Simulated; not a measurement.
# TeOs2: a trial structure relaxed, part 2 of 3

Where does TeOs2 go from the start given, CaC2 type (I4/mmm, No. 139)?

DFT PBE, scalar-relativistic, plane waves, PAW. The steps go on from the part before.

## 3. A loose first relaxation

The input, input.yaml:

```yaml
crystal:
  lattice:
    - [-2.1220067882, 2.1220067882, 3.4803093338]
    - [2.1220067882, -2.1220067882, 3.4803093338]
    - [2.1220067882, 2.1220067882, -3.4803093338]
  atoms:
    - { symbol: Te, position: [0.0, 0.0, 0.0] }
    - { symbol: Os, position: [0.593, 0.593, 0.0] }
    - { symbol: Os, position: [0.407, 0.407, 0.0] }
basis:
  ecutwfc: 420
kpoints:
  mp_grid: { grid: [6, 6, 6] }
hamiltonian:
  xc: pbe
scf:
  occupations: { method: gaussian, width: 0.1 }
  lower_state_search: "off"
output:
  forces: true
  stress: true
  eigenvalues: true
relax:
  adjacent_minimum: "off"
  f_tol: 0.04
  max_steps: 70
  cell: { stress_tol: 0.4 }
```

Launch:

```sh
dft run input.yaml --threads 1 --pin off --max-ram 2560MiB --backend cpu --events-out ev --progress --plain --runs-dir out
```

Standard output:

```text
Warning: RAYON_NUM_THREADS=1 ignored (pool sized by the plan → 1); use --threads N
Engine: dft, x86_64-unknown-linux-gnu
Pseudopotentials: kind: paw
Pseudopotential: Te, paw, valence charge 16, recommended cutoff 420 eV (normal), Te.paw
Pseudopotential: Os, paw, valence charge 16, recommended cutoff 420 eV (normal), Os.paw
Functional definition: PBE
  parameter kappa = 0.804
  parameter beta = 0.06672455060314922
  exchange = pbe_x(kappa = kappa, mu = beta*pi^2/3)
  correlation = pbe_c(beta = beta)
Crystal: 3 atoms, lattice volume = 62.686 Å³
Basis set: ecut = 420 eV, 1251 PW (Γ), exchange–correlation on 64×64×64 points (8 copies of the dense FFT grid, shifted against one another)
Bands: 29, of which v1, the nominal top of the filled ones, is band 24 counted from 1 (23 counted from 0)
Symmetry: 16 space group operations
Space group: I4/mmm (ITA 139), of the structure as read, at distance tolerance 4.0e-5 Å
k-points: 30 of 216
Non-local potential: Te, projectors of the file, l = 0: 2, l = 1: 2, l = 2: 2, l = 3: 2
Non-local potential: Os, projectors of the file, l = 0: 3, l = 1: 2, l = 2: 2, l = 3: 1
PAW form: soft (Blöchl's): semilocal exchange-correlation on the pseudo side does not see the compensation charge
PAW one-centre angular grid: Te, 590 points (default); XC on 64 Gauss nodes
PAW one-centre angular grid: Os, 590 points (default); XC on 64 Gauss nodes
Initial density: superposition of atomic densities (neutral atoms: chi_scale 0, normalization atom), corrected by the library's trained network
Initial wavefunctions: pseudopotential atomic-orbital guess
Functional: x = pbe(κ = 0.804, μ = 0.2195149727645171), c = pbe(β = 0.06672455060314922)
SCF iter   1: F=—  HF=-29863.525324 eV  |F-HF|=—  |Δ(HF+E_count)|=         —  Δρ=9.44e-1  dr2=5.78e2  ethr=1.77e-3  ⟨swp⟩=7.0  Hψ=4843  notcnv=0
preconditioner: auto → none  [insulator: Δε(μ)=1.058 eV  Ē_g=21.833 eV  σ=0.100 eV  W_gap=1.00  n_scr=14 (ndim 8)  ℏωp=26.5 eV  f_vac=0.160  D(μ)=0.00/eV (n_scr^D=0)  ε∞_Penn≈2.5]
SCF iter   2: F=—  HF=-29711.463215 eV  |F-HF|=—  |Δ(HF+E_count)|=    1.52e2  Δρ=4.74e-1  dr2=1.61e2  ethr=1.77e-3  ⟨swp⟩=9.7  Hψ=4902  notcnv=0  defer=36
preconditioner: auto → LDOS  [metal: Δε(μ)=0.074 eV  Ē_g=10.905 eV  σ=0.100 eV  W_gap=0.39  n_scr=14 (ndim 8)  ℏωp=22.0 eV  f_vac=0.111  D(μ)=2.06/eV (n_scr^D=14)  β→1.0]
SCF iter   3: F=—  HF=-29669.670569 eV  |F-HF|=—  |Δ(HF+E_count)|=    4.18e1  Δρ=1.59e-1  dr2=9.02e0  ethr=1.77e-3  ⟨swp⟩=7.2  Hψ=3498  notcnv=0  defer=21
SCF iter   4: F=—  HF=-29668.190043 eV  |F-HF|=—  |Δ(HF+E_count)|=    1.48e0  Δρ=4.93e-2  dr2=1.71e0  ethr=1.77e-3  ⟨swp⟩=4.8  Hψ=2205  notcnv=0  defer=25
SCF iter   5: F=—  HF=-29667.745325 eV  |F-HF|=—  |Δ(HF+E_count)|=   4.45e-1  Δρ=1.13e-2  dr2=3.83e-2  ethr=1.77e-3  ⟨swp⟩=5.0  Hψ=2050  notcnv=0  defer=7
SCF iter   6: F=—  HF=-29667.751962 eV  |F-HF|=—  |Δ(HF+E_count)|=   6.64e-3  Δρ=2.80e-3  dr2=3.62e-3  ethr=7.99e-5  ⟨swp⟩=2.1  Hψ=1563  notcnv=0  defer=8
SCF iter   7: F=—  HF=-29667.753435 eV  |F-HF|=—  |Δ(HF+E_count)|=   1.47e-3  Δρ=1.02e-3  dr2=5.39e-4  ethr=7.54e-6  ⟨swp⟩=2.5  Hψ=1476  notcnv=0  defer=8
SCF iter   8: F=—  HF=-29667.753425 eV  |F-HF|=—  |Δ(HF+E_count)|=   9.75e-6  Δρ=1.61e-4  dr2=1.18e-5  ethr=1.12e-6  ⟨swp⟩=2.4  Hψ=1192  notcnv=0  defer=8
SCF iter   9: F=—  HF=-29667.753429 eV  |F-HF|=—  |Δ(HF+E_count)|=   4.17e-6  Δρ=5.45e-5  dr2=2.11e-6  ethr=2.45e-8  ⟨swp⟩=2.0  Hψ=1445  notcnv=0  defer=8
SCF iter  10: F=—  HF=-29667.753430 eV  |F-HF|=—  |Δ(HF+E_count)|=   5.70e-7  Δρ=2.81e-5  dr2=6.01e-7  ethr=4.41e-9  ⟨swp⟩=2.0  Hψ=1174  notcnv=0  defer=8
SCF iter  11: F=-29667.753430 eV  HF=-29667.753430 eV  |F-HF|=3.88e-8  |Δ(HF+E_count)|=   8.38e-8  Δρ=7.77e-6  dr2=4.80e-8  ethr=2.08e-10  ⟨swp⟩=8.3  Hψ=4560  notcnv=0
SCF 1 converged in 11 iterations: F = -29667.753430 eV  dr2 = 4.80e-8
relax step   1: F+E_penalty+E_count = -29667.75342951 eV  Δ(F+E_penalty+E_count) = +0.000e0 eV  max|allowed force component| = 3.838e2 eV/Å  Δτ_max = 0.0000 Å  P = +437.662 GPa  Ω = 62.686 Å³  (11 SCF iters, dr2 threshold 1.00e-7 eV, accepted)
Crystal: 3 atoms, lattice volume = 63.727 Å³
Initial density: handed on by an earlier stage of this run
Initial wavefunctions: those handed on with the density
SCF iter   1: F=—  HF=-29734.668894 eV  |F-HF|=—  |Δ(HF+E_count)|=         —  Δρ=6.39e-2  dr2=1.98e0  ethr=3.10e-3  ⟨swp⟩=6.4  Hψ=3806  notcnv=0
preconditioner: auto → Kerker (q_TF=auto, 2.602 Å⁻¹)  [metal: Δε(μ)=0.004 eV  Ē_g=7.360 eV  σ=0.100 eV  W_gap=0.02  n_scr=14 (ndim 8)  ℏωp=21.8 eV  f_vac=0.000  D(μ)=3.73/eV (n_scr^D=34)]
SCF iter   2: F=—  HF=-29734.547639 eV  |F-HF|=—  |Δ(HF+E_count)|=   1.21e-1  Δρ=3.22e-2  dr2=5.30e-1  ethr=3.10e-3  ⟨swp⟩=3.0  Hψ=1903  notcnv=0  defer=10
SCF iter   3: F=—  HF=-29734.486922 eV  |F-HF|=—  |Δ(HF+E_count)|=   6.07e-2  Δρ=3.73e-3  dr2=1.00e-2  ethr=1.10e-3  ⟨swp⟩=2.7  Hψ=1730  notcnv=0  defer=10
SCF iter   4: F=—  HF=-29734.485619 eV  |F-HF|=—  |Δ(HF+E_count)|=   1.30e-3  Δρ=7.34e-4  dr2=5.02e-4  ethr=2.09e-5  ⟨swp⟩=2.0  Hψ=1154  notcnv=0  defer=10
SCF iter   5: F=—  HF=-29734.485542 eV  |F-HF|=—  |Δ(HF+E_count)|=   7.69e-5  Δρ=2.15e-4  dr2=4.21e-5  ethr=1.05e-6  ⟨swp⟩=2.1  Hψ=1197  notcnv=0  defer=10
SCF iter   6: F=—  HF=-29734.485543 eV  |F-HF|=—  |Δ(HF+E_count)|=   1.02e-6  Δρ=8.43e-5  dr2=5.04e-6  ethr=8.78e-8  ⟨swp⟩=2.0  Hψ=1332  notcnv=0  defer=10
SCF iter   7: F=—  HF=-29734.485544 eV  |F-HF|=—  |Δ(HF+E_count)|=   1.05e-6  Δρ=2.57e-5  dr2=5.97e-7  ethr=1.05e-8  ⟨swp⟩=2.0  Hψ=1274  notcnv=0  defer=10
SCF iter   8: F=-29734.485544 eV  HF=-29734.485544 eV  |F-HF|=8.75e-9  |Δ(HF+E_count)|=   1.48e-7  Δρ=4.08e-6  dr2=1.48e-8  ethr=6.25e-10  ⟨swp⟩=6.9  Hψ=3425  notcnv=0
SCF 2 converged in 8 iterations: F = -29734.485544 eV  dr2 = 1.48e-8
relax step   2: F+E_penalty+E_count = -29734.48554390 eV  Δ(F+E_penalty+E_count) = -6.673e1 eV  max|allowed force component| = 4.754e1 eV/Å  Δτ_max = 0.1935 Å  P = +74.548 GPa  Ω = 63.727 Å³  energy of the carried Pulay correction = -2.785e-3 eV  (8 SCF iters, dr2 threshold 3.00e-7 eV, accepted)
Crystal: 3 atoms, lattice volume = 64.560 Å³
Basis set: ecut = 420 eV, 1241 PW (Γ), exchange–correlation on 64×64×64 points (8 copies of the dense FFT grid, shifted against one another)
iter 1 solved again at ethr=9.36e-5 eV; its pass at ethr=3.10e-3 eV (dr2=4.49e-2 eV) is discarded
SCF iter   1: F=—  HF=-29738.103476 eV  |F-HF|=—  |Δ(HF+E_count)|=         —  Δρ=1.02e-2  dr2=4.56e-2  ethr=9.36e-5  ⟨swp⟩=1.3  Hψ=4698  notcnv=0
preconditioner: auto → Kerker (q_TF=auto, 2.597 Å⁻¹)  [metal: Δε(μ)=0.082 eV  Ē_g=6.939 eV  σ=0.100 eV  W_gap=0.44  n_scr=14 (ndim 8)  ℏωp=21.7 eV  f_vac=0.000  D(μ)=2.95/eV (n_scr^D=22)]
SCF iter   2: F=—  HF=-29738.097352 eV  |F-HF|=—  |Δ(HF+E_count)|=   6.12e-3  Δρ=5.64e-3  dr2=1.64e-2  ethr=9.36e-5  ⟨swp⟩=1.0  Hψ=870  notcnv=0
SCF iter   3: F=—  HF=-29738.093157 eV  |F-HF|=—  |Δ(HF+E_count)|=   4.19e-3  Δρ=7.75e-4  dr2=5.64e-4  ethr=3.41e-5  ⟨swp⟩=2.0  Hψ=1178  notcnv=0
SCF iter   4: F=—  HF=-29738.093064 eV  |F-HF|=—  |Δ(HF+E_count)|=   9.34e-5  Δρ=1.96e-4  dr2=3.42e-5  ethr=1.17e-6  ⟨swp⟩=2.0  Hψ=1153  notcnv=0
SCF iter   5: F=—  HF=-29738.093049 eV  |F-HF|=—  |Δ(HF+E_count)|=   1.51e-5  Δρ=6.63e-5  dr2=3.29e-6  ethr=7.11e-8  ⟨swp⟩=2.0  Hψ=1310  notcnv=0
SCF iter   6: F=—  HF=-29738.093049 eV  |F-HF|=—  |Δ(HF+E_count)|=   6.61e-7  Δρ=2.62e-5  dr2=6.34e-7  ethr=6.85e-9  ⟨swp⟩=2.0  Hψ=1330  notcnv=0
SCF iter   7: F=-29738.093049 eV  HF=-29738.093049 eV  |F-HF|=3.13e-9  |Δ(HF+E_count)|=   1.16e-7  Δρ=5.06e-6  dr2=1.44e-8  ethr=6.25e-10  ⟨swp⟩=5.4  Hψ=3288  notcnv=0
SCF 3 converged in 7 iterations: F = -29738.093049 eV  dr2 = 1.44e-8
relax step   3: F+E_penalty+E_count = -29738.09304932 eV  Δ(F+E_penalty+E_count) = -3.608e0 eV  max|allowed force component| = 3.304e1 eV/Å  Δτ_max = 0.0016 Å  P = +48.043 GPa  Ω = 64.560 Å³  energy of the carried Pulay correction = -4.982e-3 eV  (7 SCF iters, dr2 threshold 3.00e-7 eV, accepted)
[... from here on, the SCF cycles and remarks between the steps are left out ...]
relax step   4: F+E_penalty+E_count = -29741.99231863 eV  Δ(F+E_penalty+E_count) = -3.899e0 eV  max|allowed force component| = 1.495e1 eV/Å  Δτ_max = 0.0352 Å  P = +19.147 GPa  Ω = 63.247 Å³  energy of the carried Pulay correction = -1.506e-3 eV  (7 SCF iters, dr2 threshold 3.00e-7 eV, accepted)
relax step   5: F+E_penalty+E_count = -29743.59877045 eV  Δ(F+E_penalty+E_count) = -1.606e0 eV  max|allowed force component| = 8.781e0 eV/Å  Δτ_max = 0.0467 Å  P = +7.651 GPa  Ω = 59.969 Å³  energy of the carried Pulay correction = +7.495e-3 eV  (7 SCF iters, dr2 threshold 3.00e-7 eV, accepted)
relax step   6: F+E_penalty+E_count = -29744.86808569 eV  Δ(F+E_penalty+E_count) = -1.269e0 eV  max|allowed force component| = 4.557e0 eV/Å  Δτ_max = 0.0919 Å  P = +7.226 GPa  Ω = 53.520 Å³  energy of the carried Pulay correction = +2.669e-2 eV  (7 SCF iters, dr2 threshold 3.00e-7 eV, accepted)
relax step   7: F+E_penalty+E_count = -29745.38066891 eV  Δ(F+E_penalty+E_count) = -5.126e-1 eV  max|allowed force component| = 1.885e0 eV/Å  Δτ_max = 0.0827 Å  P = +7.661 GPa  Ω = 51.672 Å³  energy of the carried Pulay correction = +3.259e-2 eV  (6 SCF iters, dr2 threshold 3.00e-7 eV, accepted)
relax step   8: F+E_penalty+E_count = -29745.51388972 eV  Δ(F+E_penalty+E_count) = -1.332e-1 eV  max|allowed force component| = 2.002e-1 eV/Å  Δτ_max = 0.0722 Å  P = -1.779 GPa  Ω = 53.909 Å³  energy of the carried Pulay correction = +2.547e-2 eV  (6 SCF iters, dr2 threshold 3.00e-7 eV, accepted)
relax step   9: F+E_penalty+E_count = -29745.52595893 eV  Δ(F+E_penalty+E_count) = -1.207e-2 eV  max|allowed force component| = 1.830e-2 eV/Å  Δτ_max = 0.0003 Å  P = -0.652 GPa  Ω = 52.923 Å³  energy of the carried Pulay correction = +2.857e-2 eV  (6 SCF iters, dr2 threshold 3.00e-7 eV, accepted)
relax step  10: F+E_penalty+E_count = -29745.52873179 eV  Δ(F+E_penalty+E_count) = -2.773e-3 eV  max|allowed force component| = 1.556e-3 eV/Å  Δτ_max = 0.0024 Å  P = +0.751 GPa  Ω = 52.823 Å³  energy of the carried Pulay correction = +2.889e-2 eV  (6 SCF iters, dr2 threshold 3.00e-7 eV, accepted)
relax step  11: F+E_penalty+E_count = -29745.52875155 eV  Δ(F+E_penalty+E_count) = -1.977e-5 eV  max|allowed force component| = 7.330e-4 eV/Å  Δτ_max = 0.0002 Å  P = -0.030 GPa  Ω = 52.996 Å³  energy of the carried Pulay correction = +2.834e-2 eV  (6 SCF iters, dr2 threshold 3.00e-7 eV, accepted)
relax step  12: F+E_penalty+E_count = -29745.52723111 eV  Δ(F+E_penalty+E_count) = +1.520e-3 eV  max|allowed force component| = 1.454e-4 eV/Å  Δτ_max = 0.0000 Å  P = -0.449 GPa  Ω = 52.996 Å³  stress off target by 4.93e-1 GPa  SCF on the basis re-selected at this cell (its energy is not comparable with the rows above)  (6 SCF iters)
relax step  13: F+E_penalty+E_count = -29745.52757028 eV  Δ(F+E_penalty+E_count) = -3.392e-4 eV  max|allowed force component| = 2.308e-3 eV/Å  Δτ_max = 0.0012 Å  P = +0.014 GPa  Ω = 52.815 Å³  energy of the carried Pulay correction = +6.103e-5 eV  (6 SCF iters, dr2 threshold 3.00e-7 eV, accepted)
iter 1 solved again at ethr=9.67e-8 eV; its pass at ethr=3.10e-3 eV (dr2=4.64e-5 eV) is discarded
SCF iter   1: F=—  HF=-29745.527505 eV  |F-HF|=—  |Δ(HF+E_count)|=         —  Δρ=7.99e-6  dr2=5.17e-9  ethr=9.67e-8  ⟨swp⟩=3.0  Hψ=5498  notcnv=0
eigensolver tolerance schedule: the retry pair's looser diagonalisation over-reported the residual by 8984.83 of it (diagonalisation noise at 0.39 of the residual, at the tolerance the schedule requests for it); recorded, not acted on — ethr = c·dr2/N_el stays at c = 1.0e-1
preconditioner: auto → Kerker (q_TF=auto, 2.685 Å⁻¹)  [metal: Δε(μ)=0.031 eV  Ē_g=6.799 eV  σ=0.100 eV  W_gap=0.17  n_scr=14 (ndim 8)  ℏωp=24.0 eV  f_vac=0.000  D(μ)=2.70/eV (n_scr^D=30)]
SCF iter   2: F=—  HF=-29745.527508 eV  |F-HF|=—  |Δ(HF+E_count)|=   3.26e-6  Δρ=4.12e-6  dr2=1.43e-9  ethr=1.08e-11  ⟨swp⟩=3.1  Hψ=2161  notcnv=0
iter 3 did not close the SCF: its close was put off for the readings that it lacked (scf_convergence_deferred on its scf_iter line)
SCF iter   3: F=-29745.527508 eV  HF=-29745.527508 eV  |F-HF|=2.91e-11  |Δ(HF+E_count)|=  6.51e-10  Δρ=6.22e-7  dr2=5.75e-11  ethr=2.98e-12  ⟨swp⟩=2.6  Hψ=1577  notcnv=0
iter 4 did not close the SCF: its close was put off for the readings that it lacked (scf_convergence_deferred on its scf_iter line)
SCF iter   4: F=-29745.527508 eV  HF=-29745.527508 eV  |F-HF|=7.28e-12  |Δ(HF+E_count)|=  3.64e-11  Δρ=1.66e-7  dr2=9.20e-12  ethr=1.00e-12  ⟨swp⟩=1.0  Hψ=870  notcnv=0
iter 5 did not close the SCF: its close was put off for the readings that it lacked (scf_convergence_deferred on its scf_iter line)
SCF iter   5: F=-29745.527508 eV  HF=-29745.527508 eV  |F-HF|=1.09e-11  |Δ(HF+E_count)|=  7.28e-12  Δρ=3.99e-8  dr2=9.32e-13  ethr=1.00e-12  ⟨swp⟩=1.0  Hψ=870  notcnv=0
iter 6 did not close the SCF: its close was put off for the readings that it lacked (scf_convergence_deferred on its scf_iter line)
SCF iter   6: F=-29745.527508 eV  HF=-29745.527508 eV  |F-HF|=1.09e-11  |Δ(HF+E_count)|=  1.09e-11  Δρ=8.22e-9  dr2=3.00e-14  ethr=1.00e-12  ⟨swp⟩=1.0  Hψ=870  notcnv=0
SCF iter   7: F=-29745.527508 eV  HF=-29745.527508 eV  |F-HF|=1.46e-11  |Δ(HF+E_count)|=  1.46e-11  Δρ=1.80e-9  dr2=1.49e-15  ethr=1.00e-12  ⟨swp⟩=1.0  Hψ=1860  notcnv=0
SCF 14 converged in 7 iterations: F = -29745.527508 eV  dr2 = 1.49e-15
relax step  14: F+E_penalty+E_count = -29745.52750808 eV  Δ(F+E_penalty+E_count) = +6.220e-5 eV  max|allowed force component| = 2.315e-3 eV/Å  Δτ_max = 0.0000 Å  P = +0.016 GPa  Ω = 52.815 Å³  stress off target by 1.58e-2 GPa  SCF on the basis re-selected at this cell (its energy is not comparable with the rows above)  (7 SCF iters)
basis re-selected at this cell: Δ(F+E_penalty+E_count) = +6.220e-5 eV, ΔP = +0.002 GPa vs the last step (what re-selecting the basis moved, of the pressure what is left beyond the Pulay correction that the steps carried, after the strain that the cell walked since its last selection, with what the two solves' SCF thresholds leave and, on support functions, any second-order correction that the steps lacked; it is no measure of the basis error at this ecutwfc). This SCF's stress stands 1.58e-2 GPa from its target on what of the cell is left free (relax.cell.stress_tol is 4.00e-1 GPa) and its largest allowed force component is 2.31e-3 eV/Å (relax.f_tol is 4.00e-2 eV/Å): within both
SCF converged after 7 iterations
Free energy (F): -29745.527508 eV
Harris-Foulkes:  -29745.527508 eV  (|F-HF|=1.46e-11)
Internal energy: -29745.514013 eV  (E = F + TS)
E sigma→0 (E₀):  -29745.520761 eV
Entropy (-TS):   -0.013495 eV (-4.498 meV/atom)
Fermi energy:    20.269862 eV
--- Per-component energies (eV) ---
  E_band       = -393.478577
  E_kinetic    = 1312.394278
  E_local      = -2710.803232  (includes V_loc(G=0)·N_el)
  E_nonlocal   = -314.100855
  E_hartree    = 1396.738308
  E_xc         = -657.856005
  E_vxc        = -672.529010  (∫ρ·V_xc dr)
  E_paw        = -22687.956830  (= ΣΔE_a)
  E_vpaw       = -801.916062  (= ΣTr[D̂ρ^β])
  E_aug_tail   = -0.000313  (compensation charges beyond the density's cutoff)
  E_ewald      = -6083.929365
  E_smearing   = -0.013495  (= −TS)
  E_closure    = -0.000000  (closes the sum)
  Σ components = -29745.527508   (vs F -29745.527508, Δ=0.00e0)
--- Forces (eV/Å), atoms counted from 1 ---
  atom   1  Te    -0.00000000     0.00000000    -0.00000000
  atom   2  Os     0.00000000    -0.00000000     0.00231493
  atom   3  Os    -0.00000000    -0.00000000    -0.00231493
  max |Σ_I F_I| component: 2.78e-17 eV/Å
--- Stress (GPa, compression-positive) ---
        0.015349      -0.000000       0.000000
       -0.000000       0.015349       0.000000
        0.000000       0.000000       0.015830
  P = ⅓ Tr σ = 0.0155 GPa (0.155 kbar)
--- Band table (eV; the first three rows and the last of 30) ---
  k-point 0: bands = ["-65.6777", "-65.6219", "-25.6623", "-25.1567", "-25.0534", "-25.0534", "-24.9082", "-24.9082", "-18.0826", "-18.0723", "-18.0154", "-18.0048", "-18.0048", "5.6037", "13.7889", "15.2857", "15.2857", "16.4083", "16.7207", "17.1508", "18.6302", "18.8662", "18.8662", "19.2540", "21.0650", "23.0630", "23.0630", "23.9313", "25.6652"]
  k-point 1: bands = ["-65.6745", "-65.6249", "-25.6581", "-25.1782", "-25.0635", "-24.9865", "-24.9642", "-24.9057", "-18.0785", "-18.0724", "-18.0155", "-18.0075", "-18.0052", "6.0871", "14.1145", "14.1574", "14.4676", "16.6868", "16.9810", "17.6434", "17.8311", "19.0424", "19.3577", "19.5711", "21.3326", "21.4048", "23.1513", "23.7653", "26.0151"]
  k-point 2: bands = ["-65.6680", "-65.6309", "-25.6439", "-25.1857", "-25.0838", "-25.0802", "-24.9006", "-24.8891", "-18.0744", "-18.0703", "-18.0155", "-18.0103", "-18.0059", "7.0713", "13.4662", "13.9995", "14.2604", "16.4889", "17.0374", "17.2485", "17.2906", "18.2937", "19.5895", "19.8477", "20.9719", "23.0181", "23.3605", "23.9008", "24.1081"]
  k-point 29: bands = ["-65.6530", "-65.6468", "-25.6077", "-25.2130", "-25.1007", "-25.1007", "-24.8588", "-24.8588", "-18.0828", "-18.0720", "-18.0268", "-18.0081", "-18.0081", "6.6884", "11.7736", "15.4974", "15.5879", "16.7951", "16.7951", "17.5440", "18.1370", "18.1370", "19.2537", "19.7587", "19.7587", "20.1175", "20.3482", "23.3112", "27.7348"]
--- Relaxed structure (12 steps of the walk, 12 accepted, 2 SCFs on fresh bases) ---
  F+E_penalty+E_count = -29745.52750808 eV   max|allowed force component| = 2.315e-3 eV/Å   (the final SCF, on the basis selected at the relaxed cell)
  cell:  # Å, volume = 52.8153 Å³
    - [-1.8533075832915211, 1.8533075832915211, 3.8441859708492214]
    - [1.8533075832915211, -1.8533075832915211, 3.8441859708492214]
    - [1.8533075832915211, 1.8533075832915211, -3.8441859708492214]
  atoms:
    - { symbol: Te, position: [-1.2876352501441966e-18, -1.2876352501441966e-18, -5.674151799338098e-35] }
    - { symbol: Os, position: [0.6680090792929799, 0.6680090792929799, -3.047364678562241e-35] }
    - { symbol: Os, position: [0.3319909207070198, 0.3319909207070198, 7.551229328877096e-36] }
```

It took 21 s on 1 thread of Intel Xeon 6975P-C (Granite Rapids), shared host; peak memory 0.43 GiB.

Step by step:

```
step  E - E(step 1) (eV/cell)  largest force component (eV/Å)  pressure (GPa)  volume (Å³)
   1                   0.0000                        383.8172          437.66        62.69
   2                 -66.7321                         47.5351           74.55        63.73
   3                 -70.3396                         33.0402           48.04        64.56
   4                 -74.2389                         14.9492           19.15        63.25
   5                 -75.8453                          8.7805            7.65        59.97
   6                 -77.1147                          4.5568            7.23        53.52
   7                 -77.6272                          1.8852            7.66        51.67
   8                 -77.7605                          0.2002           -1.78        53.91
   9                 -77.7725                          0.0183           -0.65        52.92
  10                 -77.7753                          0.0016            0.75        52.82
  11                 -77.7753                          0.0007           -0.03        53.00
  12                 -77.7738                          0.0001           -0.45        53.00
  13                 -77.7741                          0.0023            0.01        52.82
  14                 -77.7741                          0.0023            0.02        52.82
```

Step 1 is the start. Steps 12, 14 each repeat the geometry before them on a plane-wave basis chosen anew, so the energy can jump there without any move.

Lengths and angles in the start's conventional setting:

|  | before | after | change |
| --- | --- | --- | --- |
| a (Å) | 4.244 | 3.707 | -12.7 % |
| b (Å) | 4.244 | 3.707 | -12.7 % |
| c (Å) | 6.961 | 7.688 | +10.5 % |
| volume (Å³/atom) | 20.90 | 17.61 | -15.7 % |
| shortest distance (Å) | 1.295 | 2.552 | +97.2 % |
| space group (0.01 Å) | I4/mmm | I4/mmm | same |

Forces and stress were held to the start's 16 operations: a distortion of lower symmetry was not tested.

(Part 2 of 3 ends here.)
